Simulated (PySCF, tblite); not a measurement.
# C₃H₉AsSi₂: changes of charge

What do calculations give for the changes of charge of C₃H₉AsSi₂ (`CC#C[SiH2][AsH][SiH3]`)?

Computed with tblite 0.8.0 and PySCF 2.14.0 and routines of our own; the level stands in each step. Atoms count from 0.

### 1 The starting structure

15 atoms, charge 0, multiplicity 1; geometry from: start built from the parent or by distance geometry.

### 2 Relaxing the molecule with GFN2-xTB

What the job is given:

```
{"job": {"kind": "relax", "xc": "GFN2-xTB", "basis": "xTB"}, "charge": 0, "multiplicity": 1}
C      2.971100    -1.409200    -0.481300
C      1.878500    -0.392600    -0.476300
C      1.027800     0.415200    -0.430300
Si    -0.321300     1.672800    -0.419400
As    -1.460000     1.497600     1.629100
Si    -2.384400    -0.553600     1.033200
H      3.250800    -1.599300    -1.537100
H      2.602400    -2.331500    -0.002300
H      3.840400    -1.030400     0.087200
H      0.247200     3.001600    -0.529100
H     -1.254900     1.403600    -1.517400
H     -2.698000     2.279500     1.061600
H     -3.430300    -0.908000     2.027900
H     -1.310000    -1.577200     1.043600
H     -2.968400    -0.452400    -0.303000
```

On the command line:

```sh
$ OMP_NUM_THREADS=1 python redox_run.py task.json out
```

The driver reads the jobs from task.json and runs them one after another.

The log of the run:

```text
step      E/eV     max force
  0    -456.40745    4.957
  1    -456.12783    8.427
  2    -456.53036    1.199
  3    -456.54985    0.384
  4    -456.55990    0.480
  5    -456.56728    0.203
  6    -456.57137    0.231
  7    -456.57776    0.212
  8    -456.58074    0.189
  9    -456.58280    0.092
 10    -456.58441    0.117
 11    -456.58637    0.160
 12    -456.58844    0.177
 13    -456.59052    0.157
 14    -456.59223    0.126
 15    -456.59362    0.118
 16    -456.59491    0.117
 17    -456.59607    0.098
 18    -456.59695    0.071
 19    -456.59759    0.066
 20    -456.59810    0.064
 21    -456.59860    0.067
 22    -456.59908    0.062
 23    -456.59952    0.047
 24    -456.59996    0.066
 25    -456.60048    0.078
 26    -456.60109    0.082
 27    -456.60160    0.068
 28    -456.60191    0.042
 29    -456.60211    0.043
 30    -456.60235    0.061
 31    -456.60272    0.088
 32    -456.60314    0.083
 33    -456.60344    0.043
 34    -456.60358    0.034
 35    -456.60368    0.028
 36    -456.60380    0.042
 37    -456.60394    0.038
 38    -456.60407    0.030
 39    -456.60418    0.029
 40    -456.60431    0.036
 41    -456.60445    0.041
 42    -456.60453    0.023
 43    -456.60455    0.009
```

Along the way: (not every step is listed) (the energy doesn't fall at every step)

| step | energy from step 0 (eV) | largest force (eV/Å) |
| --- | --- | --- |
| 0 | 0.0000 | 4.9568 |
| 1 | 0.2796 | 8.4273 |
| 2 | -0.1229 | 1.1990 |
| 3 | -0.1424 | 0.3841 |
| 4 | -0.1525 | 0.4805 |
| 5 | -0.1598 | 0.2034 |
| 6 | -0.1639 | 0.2312 |
| 7 | -0.1703 | 0.2118 |
| 8 | -0.1733 | 0.1889 |
| 11 | -0.1789 | 0.1602 |
| 14 | -0.1848 | 0.1261 |
| 17 | -0.1886 | 0.0977 |
| 20 | -0.1907 | 0.0639 |
| 23 | -0.1921 | 0.0472 |
| 26 | -0.1936 | 0.0817 |
| 29 | -0.1947 | 0.0429 |
| 32 | -0.1957 | 0.0827 |
| 35 | -0.1962 | 0.0284 |
| 38 | -0.1966 | 0.0302 |
| 39 | -0.1967 | 0.0291 |
| 40 | -0.1969 | 0.0358 |
| 41 | -0.1970 | 0.0405 |
| 42 | -0.1971 | 0.0228 |
| 43 | -0.1971 | 0.0093 |

Close pairs (by a distance rule), those that changed most:

| bond | before (Å) | after (Å) | change (Å) |
| --- | --- | --- | --- |
| As4–H11 | 1.570 | 1.510 | -0.061 |
| C0–C1 | 1.492 | 1.446 | -0.046 |
| C1–C2 | 1.174 | 1.205 | +0.031 |
| Si3–H9 | 1.449 | 1.475 | +0.026 |
| C0–H6 | 1.109 | 1.090 | -0.019 |
| Si3–As4 | 2.350 | 2.333 | -0.017 |
| Si5–H12 | 1.486 | 1.470 | -0.016 |
| C0–H8 | 1.106 | 1.090 | -0.016 |

The next job starts from the end point, and lists it.

### 3 Harmonic vibrations with GFN2-xTB

What the job is given:

```
{"job": {"kind": "ir", "xc": "GFN2-xTB", "basis": "xTB"}, "charge": 0, "multiplicity": 1}
C      2.945760    -1.382883    -0.477595
C      1.911667    -0.371523    -0.478871
C      1.055956     0.477283    -0.487647
Si    -0.304456     1.726067    -0.441109
As    -1.434503     1.446063     1.581146
Si    -2.429786    -0.580965     1.069219
H      3.250654    -1.607914    -1.499695
H      2.574989    -2.295014    -0.009441
H      3.812421    -1.027411     0.079744
H      0.308366     3.065434    -0.525306
H     -1.114277     1.522996    -1.658252
H     -2.623112     2.246183     1.105366
H     -3.456764    -0.907634     2.069194
H     -1.418091    -1.645214     1.103536
H     -3.087650    -0.649490    -0.243909
```

The log of the run:

```text
mode    cm-1     km/mol
  1       9.0      0.00
  2      21.3      0.05
  3      50.2      0.39
  4      81.0      0.11
  5     102.2      1.01
  6     142.4      2.99
  7     187.3     12.03
  8     310.5      0.18
  9     312.9      1.18
 10     355.8      7.64
 11     367.8      6.30
 12     417.4     76.91
 13     423.4     25.74
 14     476.0     27.89
 15     548.0     16.49
 16     561.4     19.26
 17     609.9     51.70
 18     659.3     52.63
 19     687.0    520.01
 20     787.7    683.64
 21     797.3     29.66
 22     805.3    305.64
 23     821.9    164.70
 24    1015.4      5.09
 25    1017.0      4.28
 26    1101.6      0.85
 27    1383.9      2.17
 28    1452.0      6.18
 29    1452.2      5.75
 30    1843.0    672.49
 31    2124.6    348.14
 32    2142.8    293.92
 33    2184.0    459.69
 34    2190.1    277.55
 35    2200.5    309.81
 36    2320.5    191.71
 37    2998.5     19.51
 38    3000.5     18.68
 39    3007.4     26.36
ZPE 245.050  H(298)-E 278.408  G(298)-E 144.932 kJ/mol  S 447.68 J/(mol K)
```

The strongest bands and the atoms that carry them (share of the mass-weighted mode):

| cm⁻¹ | km/mol | atoms |
| --- | --- | --- |
| 687 | 520.0 | H9 31 %, H10 26 %, H11 21 %, Si3 16 % |
| 788 | 683.6 | H13 23 %, H12 21 %, H14 18 %, H10 15 % |
| 805 | 305.6 | H13 28 %, H14 23 %, H9 22 %, H10 21 % |
| 1843 | 672.5 | H11 99 % |
| 2125 | 348.1 | H10 71 %, H9 22 % |
| 2143 | 293.9 | H9 73 %, H10 24 % |
| 2184 | 459.7 | H14 74 %, H12 19 % |
| 2200 | 309.8 | H13 97 % |

### 4 Relaxing the molecule at B3LYP-D3(BJ)/def2-SVP

The job, as its differences from that of step 3:

```diff
@@ -1,2 +1,2 @@
-{"job": {"kind": "ir", "xc": "GFN2-xTB", "basis": "xTB"}, "charge": 0, "multiplicity": 1}
+{"job": {"xc": "B3LYP", "basis": "def2-SVP", "d3": "d3bj", "grid": 1, "kind": "geom"}, "charge": 0, "multiplicity": 1}
 C      2.945760    -1.382883    -0.477595
```

The log of the run:

```text
step   0  E = -2934.12123347  max force = 0.026882
step   1  E = -2934.12537756  max force = 0.002500
step   2  E = -2934.12562267  max force = 0.001639
step   3  E = -2934.12568868  max force = 0.000700
step   4  E = -2934.12576129  max force = 0.000850
step   5  E = -2934.12561427  max force = 0.004425
step   6  E = -2934.12594011  max force = 0.001947
step   7  E = -2934.12598507  max force = 0.000947
step   8  E = -2934.12601284  max force = 0.000916
step   9  E = -2934.12602307  max force = 0.000486
step  10  E = -2934.12603405  max force = 0.000280
optimisation converged
```

Run time: 3.7 min. Hardware: 1 thread of Arm Neoverse N1, shared host; peak memory 0.66 GiB.

Step by step: (the energy doesn't fall at every step)

| step | energy from step 0 (eV) | largest force component (eV/Å) |
| --- | --- | --- |
| 0 | 0.0000 | 1.3823 |
| 1 | -0.1128 | 0.1286 |
| 2 | -0.1194 | 0.0843 |
| 3 | -0.1212 | 0.0360 |
| 4 | -0.1232 | 0.0437 |
| 5 | -0.1192 | 0.2275 |
| 6 | -0.1281 | 0.1001 |
| 7 | -0.1293 | 0.0487 |
| 8 | -0.1301 | 0.0471 |
| 9 | -0.1303 | 0.0250 |
| 10 | -0.1306 | 0.0144 |

Distances of close pairs at the start and the end, largest changes first:

| bond | before (Å) | after (Å) | change (Å) |
| --- | --- | --- | --- |
| As4–Si5 | 2.315 | 2.387 | +0.072 |
| Si3–As4 | 2.333 | 2.387 | +0.053 |
| C2–Si3 | 1.847 | 1.825 | -0.022 |
| Si5–H12 | 1.470 | 1.492 | +0.022 |
| Si5–H14 | 1.470 | 1.492 | +0.022 |
| As4–H11 | 1.510 | 1.532 | +0.022 |
| Si5–H13 | 1.469 | 1.490 | +0.021 |
| Si3–H9 | 1.475 | 1.491 | +0.015 |

The final coordinates are the input of the step that follows.

| at the end point | value |
| --- | --- |
| point group (found at 0.08 Å tolerance) | C1 |
| rotational constants (GHz, main isotopes) | 2.025, 0.799, 0.648 |
| dipole moment (D) | 1.72 |

### 5 Single point (C₃H₉AsSi₂): B3LYP-D3(BJ)/ma-def2-SVP

Geometry: B3LYP-D3(BJ)/def2-SVP.

What the job is given:

```
{"job": {"kind": "sp", "xc": "B3LYP", "basis": "ma-def2-SVP", "d3": "d3bj", "grid": 2}, "charge": 0, "multiplicity": 1}
C      2.728360    -1.405041    -0.420127
C      1.765164    -0.314236    -0.435150
C      0.957844     0.600284    -0.454082
Si    -0.321134     1.901132    -0.402569
As    -1.580383     1.521706     1.589110
Si    -2.115130    -0.719018     0.962407
H      3.042310    -1.670742    -1.443028
H      2.297233    -2.306390     0.046047
H      3.631007    -1.128786     0.149384
H      0.310627     3.249868    -0.343309
H     -1.172036     1.818659    -1.623959
H     -2.870996     2.082207     0.983805
H     -3.360835    -1.119803     1.679896
H     -0.997269    -1.600544     1.401517
H     -2.324613    -0.889884    -0.505298
```

The log of the run:

```text
coarse grid: 57944 points
cycle   1  E = -2934.0884161408  dE = -5.448e-01  |g| = 4.118e-01  |ddm| = 6.908e+00
cycle   2  E = -2934.0721702883  dE =  1.625e-02  |g| = 4.559e-01  |ddm| = 2.533e+00
cycle   3  E = -2934.1237146791  dE = -5.154e-02  |g| = 1.758e-01  |ddm| = 1.034e+00
cycle   4  E = -2934.1311383377  dE = -7.424e-03  |g| = 4.684e-02  |ddm| = 2.075e-01
cycle   5  E = -2934.1317646743  dE = -6.263e-04  |g| = 9.607e-03  |ddm| = 8.809e-02
cycle   6  E = -2934.1317866748  dE = -2.200e-05  |g| = 2.309e-03  |ddm| = 2.275e-02
cycle   7  E = -2934.1317883298  dE = -1.655e-06  |g| = 4.775e-04  |ddm| = 5.528e-03
final grid: 118904 points
cycle   8  E = -2934.1317048966  dE = -3.658e-08  |g| = 5.275e-04  |ddm| = 1.000e-02
cycle   9  E = -2934.1317048643  dE =  3.221e-08  |g| = 6.220e-04  |ddm| = 2.335e-03
cycle  10  E = -2934.1317049627  dE = -9.835e-08  |g| = 4.059e-05  |ddm| = 1.287e-03
cycle  11  E = -2934.1317049632  dE = -5.248e-10  |g| = 1.697e-05  |ddm| = 9.312e-05
converged SCF energy = -2934.1317049632
```

Run time: 32 s. Hardware: 1 thread of Arm Neoverse N1, shared host; peak memory 0.7 GiB.

The fields below are evaluated on a grid from the run's orbitals.

Frontier orbitals at B3LYP/ma-def2-SVP, with the share of their density that lies nearest to each atom:

| orbital | energy (eV) | lies on |
| --- | --- | --- |
| HOMO | -6.93 | As4 51 %; C1 9 %; Si3 8 % |
| LUMO | -0.66 | As4 18 %; C1, C2 about 13 % each; Si3 12 % |

ELF in a plane through or near 7 of the atoms.

Ten even steps from ' ' (0.00) to '@' (1.00):
```
                                                        
                                                        
                                                        
                                      --++--            
                        ..**%%##::..**@@@@@@@@..        
            ..==--      ++@@@@@@##==%%@@@@@@@@==        
          ==@@@@@@**    ==@@@@@@==::..%%@@@@%%::        
          ==@@@@@@##      ==@@@@  **%%..**--..          
          --##@@%%--....      ::::..::++==              
        ::++--++**##****++::    ==##%%**--::--::        
        ..==**++@@..++%%##**==::==++====##@@@@@@**      
          ....::++++##**++##%%--++%%**==%%@@@@@@**      
                ==**####**@@--**==--**::::%%@@%%::      
                ::--==******..==--..::..    ..          
                  ......  ::%%@@%%**::                  
                          ==@@@@@@@@--                  
                          ==@@@@@@##::                  
                            ..----                      
                                                        
                                                        
```
The map spans 12.6 Å across and 11.5 Å up, centred on the molecule. Atoms in the plane (x, y in Å): C0 (-3.1, 0.3), C1 (-1.8, -0.4), C2 (-0.7, -1.0), Si3 (0.9, -1.8), Si5 (1.8, 1.6), H7 (-3.0, 1.4), H12 (2.9, 2.5).

On the surface of density 0.002 e/bohr³ the electrostatic potential runs from -0.67 V near C2 to 1.00 V near H6.

### 6 Single point (C₃H₉AsSi₂+ (doublet)): B3LYP-D3(BJ)/ma-def2-SVP

Geometry: B3LYP-D3(BJ)/def2-SVP, that of another charge or spin state.

The job, as its differences from that of step 5:

```diff
@@ -1,2 +1,2 @@
-{"job": {"kind": "sp", "xc": "B3LYP", "basis": "ma-def2-SVP", "d3": "d3bj", "grid": 2}, "charge": 0, "multiplicity": 1}
+{"job": {"kind": "sp", "xc": "B3LYP", "basis": "ma-def2-SVP", "d3": "d3bj", "grid": 2}, "charge": 1, "multiplicity": 2}
 C      2.728360    -1.405041    -0.420127
```

The log of the run:

```text
final grid: 118904 points
cycle   1  E = -2933.8087210880  dE = -2.489e-09  |g| = 2.960e-05  |ddm| = 1.609e-04
converged SCF energy = -2933.8087210880
```

Run time: 4.1 min. Hardware: 1 thread of Arm Neoverse N1, shared host; peak memory 0.77 GiB.

### 7 Geometry optimisation with GFN2-xTB

This step treats C3H9AsSi2+ (doublet), labelled `CC#C[SiH2][AsH+][SiH3]` (the label fixes atoms and charge, not where charge and spin sit).

What the job is given:

```
{"job": {"kind": "relax", "xc": "GFN2-xTB", "basis": "xTB"}, "charge": 1, "multiplicity": 2}
C      2.744600    -1.411200    -0.425400
C      1.754400    -0.305600    -0.458200
C      0.975300     0.592700    -0.450900
Si    -0.323600     1.915800    -0.423200
As    -1.583600     1.517900     1.600400
Si    -2.126100    -0.720700     0.953600
H      3.042700    -1.664900    -1.454000
H      2.308700    -2.297400     0.051100
H      3.640000    -1.135600     0.148200
H      0.301300     3.247200    -0.338000
H     -1.179000     1.814700    -1.630800
H     -2.879400     2.075500     0.983700
H     -3.372000    -1.117500     1.696500
H     -0.989800    -1.602500     1.392600
H     -2.332100    -0.873000    -0.504800
```

The log of the run:

```text
step      E/eV     max force
  0    -444.37396    4.343
  1    -444.25767    6.605
  2    -444.53754    1.241
  3    -444.58317    0.702
  4    -444.62459    0.950
  5    -444.66278    0.553
  6    -444.68707    0.425
  7    -444.70304    0.318
  8    -444.71017    0.216
  9    -444.71426    0.177
 10    -444.71734    0.142
 11    -444.72045    0.163
 12    -444.72312    0.136
 13    -444.72565    0.185
 14    -444.72841    0.188
 15    -444.73194    0.176
 16    -444.73618    0.225
 17    -444.74007    0.175
 18    -444.74295    0.140
 19    -444.74530    0.135
 20    -444.74731    0.122
 21    -444.74898    0.109
 22    -444.75059    0.101
 23    -444.75240    0.124
 24    -444.75465    0.158
 25    -444.75719    0.159
 26    -444.75958    0.170
 27    -444.76187    0.146
 28    -444.76418    0.140
 29    -444.76618    0.161
 30    -444.76780    0.110
 31    -444.76918    0.103
 32    -444.77070    0.120
 33    -444.77277    0.174
 34    -444.77507    0.183
 35    -444.77685    0.138
 36    -444.77803    0.110
 37    -444.77896    0.105
 38    -444.77976    0.105
 39    -444.78044    0.075
 40    -444.78093    0.062
 41    -444.78123    0.036
 42    -444.78144    0.039
 43    -444.78165    0.056
 44    -444.78193    0.063
 45    -444.78232    0.062
 46    -444.78271    0.060
 47    -444.78299    0.053
 48    -444.78318    0.041
 49    -444.78340    0.058
 50    -444.78377    0.084
 51    -444.78434    0.091
 52    -444.78503    0.063
 53    -444.78568    0.059
 54    -444.78617    0.062
 55    -444.78658    0.058
 56    -444.78700    0.047
 57    -444.78748    0.059
 58    -444.78799    0.061
 59    -444.78849    0.081
 60    -444.78898    0.085
 61    -444.78947    0.071
 62    -444.78994    0.047
 63    -444.79041    0.065
 64    -444.79080    0.061
 65    -444.79109    0.033
 66    -444.79131    0.031
 67    -444.79156    0.047
 68    -444.79189    0.065
 69    -444.79223    0.052
 70    -444.79250    0.044
 71    -444.79270    0.036
 72    -444.79288    0.040
 73    -444.79307    0.039
 74    -444.79321    0.021
 75    -444.79330    0.022
 76    -444.79337    0.022
 77    -444.79346    0.028
 78    -444.79361    0.028
 79    -444.79376    0.024
 80    -444.79386    0.016
 81    -444.79390    0.011
 82    -444.79391    0.010
 83    -444.79392    0.009
```

Step by step: (not every step is listed) (the energy doesn't fall at every step)

| step | energy from step 0 (eV) | largest force (eV/Å) |
| --- | --- | --- |
| 0 | 0.0000 | 4.3435 |
| 1 | 0.1163 | 6.6046 |
| 2 | -0.1636 | 1.2413 |
| 3 | -0.2092 | 0.7021 |
| 4 | -0.2506 | 0.9496 |
| 5 | -0.2888 | 0.5528 |
| 6 | -0.3131 | 0.4252 |
| 7 | -0.3291 | 0.3178 |
| 8 | -0.3362 | 0.2158 |
| 15 | -0.3580 | 0.1763 |
| 22 | -0.3766 | 0.1014 |
| 29 | -0.3922 | 0.1614 |
| 36 | -0.4041 | 0.1099 |
| 43 | -0.4077 | 0.0559 |
| 50 | -0.4098 | 0.0845 |
| 57 | -0.4135 | 0.0586 |
| 64 | -0.4168 | 0.0611 |
| 71 | -0.4187 | 0.0363 |
| 78 | -0.4196 | 0.0283 |
| 79 | -0.4198 | 0.0241 |
| 80 | -0.4199 | 0.0155 |
| 81 | -0.4199 | 0.0110 |
| 82 | -0.4199 | 0.0103 |
| 83 | -0.4200 | 0.0094 |

Close pairs (by a distance rule), those that changed most:

| bond | before (Å) | after (Å) | change (Å) |
| --- | --- | --- | --- |
| Si3–As4 | 2.417 | 2.471 | +0.054 |
| C0–C1 | 1.485 | 1.431 | -0.053 |
| Si5–H12 | 1.504 | 1.460 | -0.044 |
| As4–H11 | 1.540 | 1.498 | -0.042 |
| Si5–H13 | 1.504 | 1.463 | -0.040 |
| C1–C2 | 1.189 | 1.213 | +0.024 |
| C2–Si3 | 1.854 | 1.831 | -0.023 |
| Si3–H10 | 1.483 | 1.469 | -0.015 |

The final coordinates are the input of the step that follows.

### 8 Vibrational analysis with GFN2-xTB

What the job is given:

```
{"job": {"kind": "ir", "xc": "GFN2-xTB", "basis": "xTB"}, "charge": 1, "multiplicity": 2}
C      2.807385    -1.346602    -0.522420
C      1.862355    -0.272194    -0.497385
C      1.061348     0.638768    -0.484811
Si    -0.053796     2.090896    -0.498126
As    -1.699949     1.340657     1.184361
Si    -2.401173    -0.951329     1.202150
H      3.094570    -1.562655    -1.551332
H      2.373303    -2.243764    -0.081434
H      3.697564    -1.068663     0.041528
H      0.522898     3.328792     0.024570
H     -0.856295     2.207012    -1.722723
H     -2.915881     1.850127     0.473586
H     -3.566033    -1.027686     2.079309
H     -1.236589    -1.688485     1.694106
H     -2.708385    -1.259483    -0.200559
```

The log of the run:

```text
mode    cm-1     km/mol
  1     -14.2      0.01
  2       3.3      0.74
  3      40.0      0.38
  4      57.2      0.14
  5      69.7      1.30
  6     144.1      7.90
  7     173.5      3.56
  8     254.7     45.53
  9     296.0     45.42
 10     325.1      0.00
 11     334.2      3.85
 12     359.4     32.69
 13     403.9     52.07
 14     442.7     51.82
 15     451.5     12.03
 16     475.7     19.08
 17     571.7     14.27
 18     620.3    495.37
 19     653.7     75.57
 20     716.2    334.64
 21     723.5     77.69
 22     729.6    176.36
 23     737.1    277.12
 24     988.9      5.99
 25     991.9      9.41
 26    1129.5      1.66
 27    1370.7     45.23
 28    1403.8     19.57
 29    1407.0     16.85
 30    1961.8    430.53
 31    2206.9     79.63
 32    2216.4    191.46
 33    2260.3    643.69
 34    2267.8    201.75
 35    2271.3    209.75
 36    2299.2    195.93
 37    3008.7      1.10
 38    3012.0      0.19
 39    3016.2      2.09
ZPE 241.706  H(298)-E 277.018  G(298)-E 136.377 kJ/mol  S 471.71 J/(mol K)
```

The strongest bands and the atoms that carry them (share of the mass-weighted mode):

| cm⁻¹ | km/mol | atoms |
| --- | --- | --- |
| 620 | 495.4 | H9 39 %, H10 34 %, Si3 13 % |
| 716 | 334.6 | H9 26 %, H10 25 %, H14 17 %, H12 10 % |
| 737 | 277.1 | H13 42 %, H14 36 %, H12 11 % |
| 1962 | 430.5 | H11 99 % |
| 2260 | 643.7 | C1 52 %, C2 45 % |
| 2268 | 201.8 | H9 58 %, H13 30 % |
| 2271 | 209.8 | H13 59 %, H9 35 % |
| 2299 | 195.9 | H12 89 % |

(Continued in part 2 of 3.)
